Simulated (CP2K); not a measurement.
# SiHSClF2 (SMILES F[Si](F)(S)Cl): AM1

Aim: the energy difference between two shapes of SiHSClF2 at AM1, from 2 runs. 

The calculation is run with CP2K 2026.2.

1 further run of the same task is left out (set aside as unsound or not needed).

### 1 The molecule

SiHSClF2 has 6 atoms, charge 0, and is taken as a singlet. As SMILES, `F[Si](F)(S)Cl`. The shape is that of a PBE0-D4/def2-TZVP optimisation. This is one conformer, not always the lowest.

Bond lengths: F1–Si2 1.577 Å, Si2–F3 1.575 Å, Si2–S4 2.095 Å, Si2–Cl5 2.020 Å, S4–H6 1.345 Å. Angles: F1–Si2–F3 107.6°, F1–Si2–S4 112.3°, F1–Si2–Cl5 106.7°, F3–Si2–S4 106.6°, F3–Si2–Cl5 109.4°, S4–Si2–Cl5 114.0°, Si2–S4–H6 92.5°.

### 2 The energy at AM1

The input, molecule.inp:

```
&GLOBAL
   PROJECT molecule
   RUN_TYPE ENERGY
   PRINT_LEVEL MEDIUM
&END GLOBAL

&FORCE_EVAL
   METHOD Quickstep
   &DFT
      CHARGE 0
      MULTIPLICITY 1
      &QS
         METHOD AM1
         EPS_DEFAULT 1.0E-10
         &SE
            &COULOMB
               CUTOFF [angstrom] 50
               RC_RANGE [angstrom] 0
            &END COULOMB
            &EXCHANGE
               CUTOFF [angstrom] 50
               RC_RANGE [angstrom] 0
            &END EXCHANGE
         &END SE
      &END QS
      &POISSON
         PERIODIC NONE
         POISSON_SOLVER ANALYTIC
      &END POISSON
      &SCF
         SCF_GUESS ATOMIC
         EPS_SCF 1.0E-06
         MAX_SCF 100
         ADDED_MOS 8
         &DIAGONALIZATION
            ALGORITHM STANDARD
         &END DIAGONALIZATION
         &MIXING
            METHOD DIRECT_P_MIXING
            ALPHA 0.4
         &END MIXING
      &END SCF
      &PRINT
         &MOMENTS
            PERIODIC F
            REFERENCE COM
            MAX_MOMENT 1
         &END MOMENTS
         &MO ON
            ENERGIES T
            OCCUPATION_NUMBERS T
            NDIGITS 6
            &EACH
               QS_SCF 0
            &END EACH
            ADD_LAST NUMERIC
         &END MO
         &HIRSHFELD OFF
         &END HIRSHFELD
      &END PRINT
   &END DFT
   &SUBSYS
      &CELL
         ABC [angstrom] 11.2 11.3 10.8
         PERIODIC NONE
      &END CELL
      &COORD
         F      6.686750     5.824150     6.782450
         Si     6.061150     5.535350     5.363750
         F      6.183950     3.987950     5.095150
         S      4.018650     5.996150     5.288350
         Cl     7.181350     6.542650     4.017550
         H      4.250250     7.312050     5.444450
      &END COORD
   &END SUBSYS
&END FORCE_EVAL
```

On the command line:

```console
$ OMP_NUM_THREADS=1 cp2k.psmp -i molecule.inp > molecule.out 2>&1
```

The program printed:

```text
CP2K| version string:                                       CP2K version 2026.2
[...]
 GLOBAL| Method name                                                        CP2K
[...]
 GLOBAL| Run type                                                         ENERGY
[...]
 *** WARNING in qs_environment.F:2210 :: More added MOs requested than     ***
 *** available. The full set of unoccupied MOs will be used. Use           ***
 *** 'ADDED_MOS -1' to always use all available MOs and to get rid of this ***
[...]
                             - Atoms:                                          6
[...]
                             - Spherical basis functions:                     21
[...]
 Number of electrons:                                                         32
[...]
     1 P_Mix/Diag. 0.40E+00    0.0     0.87972360       -56.5653357890 -5.66E+01
[...]
    16 DIIS/Diag.  0.26E-06    0.0     0.00000043       -60.3066659271 -4.41E-12
  *** SCF run converged in    16 steps ***
  Core-core repulsion energy [eV]:                           2170.42609130499613
  Core Hamiltonian energy [eV]:                             -2781.93910829819379
  Two-electron integral energy [eV]:                        -2059.02963731464342
  Electronic energy [eV]:                                   -3811.45392695551573
  Total energy [eV]:                                        -1641.02783565051936
  Atomic reference energy [eV]:                              1631.64434757020581
  Heat of formation [kcal/mol]:                              -216.38839285053700
[...]
 SE_DIPOLE| Moment [Debye]         -0.58173272      -1.25749834      -0.63688775
 SE_DIPOLE| Derivative [a.u.]       0.00000000       0.00000000       0.00000000
 ENERGY| Total FORCE_EVAL ( QS ) energy [hartree]            -60.306665927066810
[...]
```

It took 0.28 s on 1 thread of Arm Neoverse V2, shared host.

### 3 The distorted shape, same level

The input, mol.inp:

```
&GLOBAL
   PROJECT mol
   RUN_TYPE ENERGY
   PRINT_LEVEL MEDIUM
&END GLOBAL

&FORCE_EVAL
   METHOD QUICKSTEP
   &DFT
      &QS
         METHOD AM1
         EPS_DEFAULT 1.0E-10
         &SE
            &COULOMB
               CUTOFF [angstrom] 50
               RC_RANGE [angstrom] 0
            &END COULOMB
            &EXCHANGE
               CUTOFF [angstrom] 50
               RC_RANGE [angstrom] 0
            &END EXCHANGE
         &END SE
      &END QS
      &POISSON
         PERIODIC NONE
         POISSON_SOLVER ANALYTIC
      &END POISSON
      &SCF
         SCF_GUESS ATOMIC
         EPS_SCF 1.0E-06
         MAX_SCF 100
         ADDED_MOS 8
         &DIAGONALIZATION
            ALGORITHM STANDARD
         &END DIAGONALIZATION
         &MIXING
            METHOD DIRECT_P_MIXING
            ALPHA 0.4
         &END MIXING
      &END SCF
      &PRINT
         &MOMENTS
            PERIODIC F
            REFERENCE COM
            MAX_MOMENT 1
         &END MOMENTS
         &MO ON
            ENERGIES T
            OCCUPATION_NUMBERS T
            NDIGITS 6
            &EACH
               QS_SCF 0
            &END EACH
            ADD_LAST NUMERIC
         &END MO
         &HIRSHFELD OFF
         &END HIRSHFELD
      &END PRINT
   &END DFT
   &SUBSYS
      &CELL
         ABC 11.2 11.3 10.7
         PERIODIC NONE
      &END CELL
      &COORD
         F      6.711526     5.827436     6.720676
         Si     6.044692     5.542289     5.313886
         F      6.181088     4.011662     5.051058
         S      4.022700     5.996402     5.249512
         Cl     7.177300     6.553091     3.979324
         H      4.236743     7.288338     5.403270
      &END COORD
   &END SUBSYS
&END FORCE_EVAL
```

On the command line:

```console
$ OMP_NUM_THREADS=1 cp2k.psmp -i mol.inp -o mol.out
```

The program printed:

```text
CP2K| version string:                                       CP2K version 2026.2
[...]
 GLOBAL| Method name                                                        CP2K
[...]
 GLOBAL| Run type                                                         ENERGY
[...]
 *** WARNING in qs_environment.F:2210 :: More added MOs requested than     ***
 *** available. The full set of unoccupied MOs will be used. Use           ***
 *** 'ADDED_MOS -1' to always use all available MOs and to get rid of this ***
[...]
                             - Atoms:                                          6
[...]
                             - Spherical basis functions:                     21
[...]
 Number of electrons:                                                         32
[...]
     1 P_Mix/Diag. 0.40E+00    0.0     0.88426422       -56.5455698588 -5.65E+01
[...]
    16 DIIS/Diag.  0.22E-06    0.0     0.00000037       -60.3028106883 -3.15E-12
  *** SCF run converged in    16 steps ***
  Core-core repulsion energy [eV]:                           2179.65170334558161
  Core Hamiltonian energy [eV]:                             -2782.36715594085854
  Two-electron integral energy [eV]:                        -2076.41495334476804
  Electronic energy [eV]:                                   -3820.57463261324301
  Total energy [eV]:                                        -1640.92292926766117
  Atomic reference energy [eV]:                              1631.64434757020581
  Heat of formation [kcal/mol]:                              -213.96919399909018
[...]
 SE_DIPOLE| Moment [Debye]         -0.33946612      -1.17101417      -0.60313279
 SE_DIPOLE| Derivative [a.u.]       0.00000000       0.00000000       0.00000000
 ENERGY| Total FORCE_EVAL ( QS ) energy [hartree]            -60.302810688266341
[...]
```

Wall time 0.3 s (1 thread of Arm Neoverse V2, shared host).

### 4 Summary of results

At AM1:

| quantity | value |
| --- | --- |
| first shape: total energy | -60.30667 Eh |
| first shape: dipole moment | 1.52 D |
| first shape: HOMO energy | -10.70 eV |
| first shape: LUMO energy | -2.01 eV |
| first shape: HOMO–LUMO gap | 8.69 eV |
| first shape: heat of formation | -216.4 kcal/mol |
| distorted shape: total energy | -60.30281 Eh |
| distorted shape: dipole moment | 1.36 D |
| distorted shape: HOMO energy | -10.78 eV |
| distorted shape: LUMO energy | -2.04 eV |
| distorted shape: HOMO–LUMO gap | 8.73 eV |
| distorted shape: heat of formation | -214.0 kcal/mol |
| energy change with the atoms displaced | 0.105 eV |

With the atoms displaced the energy rises by 0.10 eV (2.4 kcal/mol). The first shape isn't relaxed at this level, so the change isn't measured from a minimum.
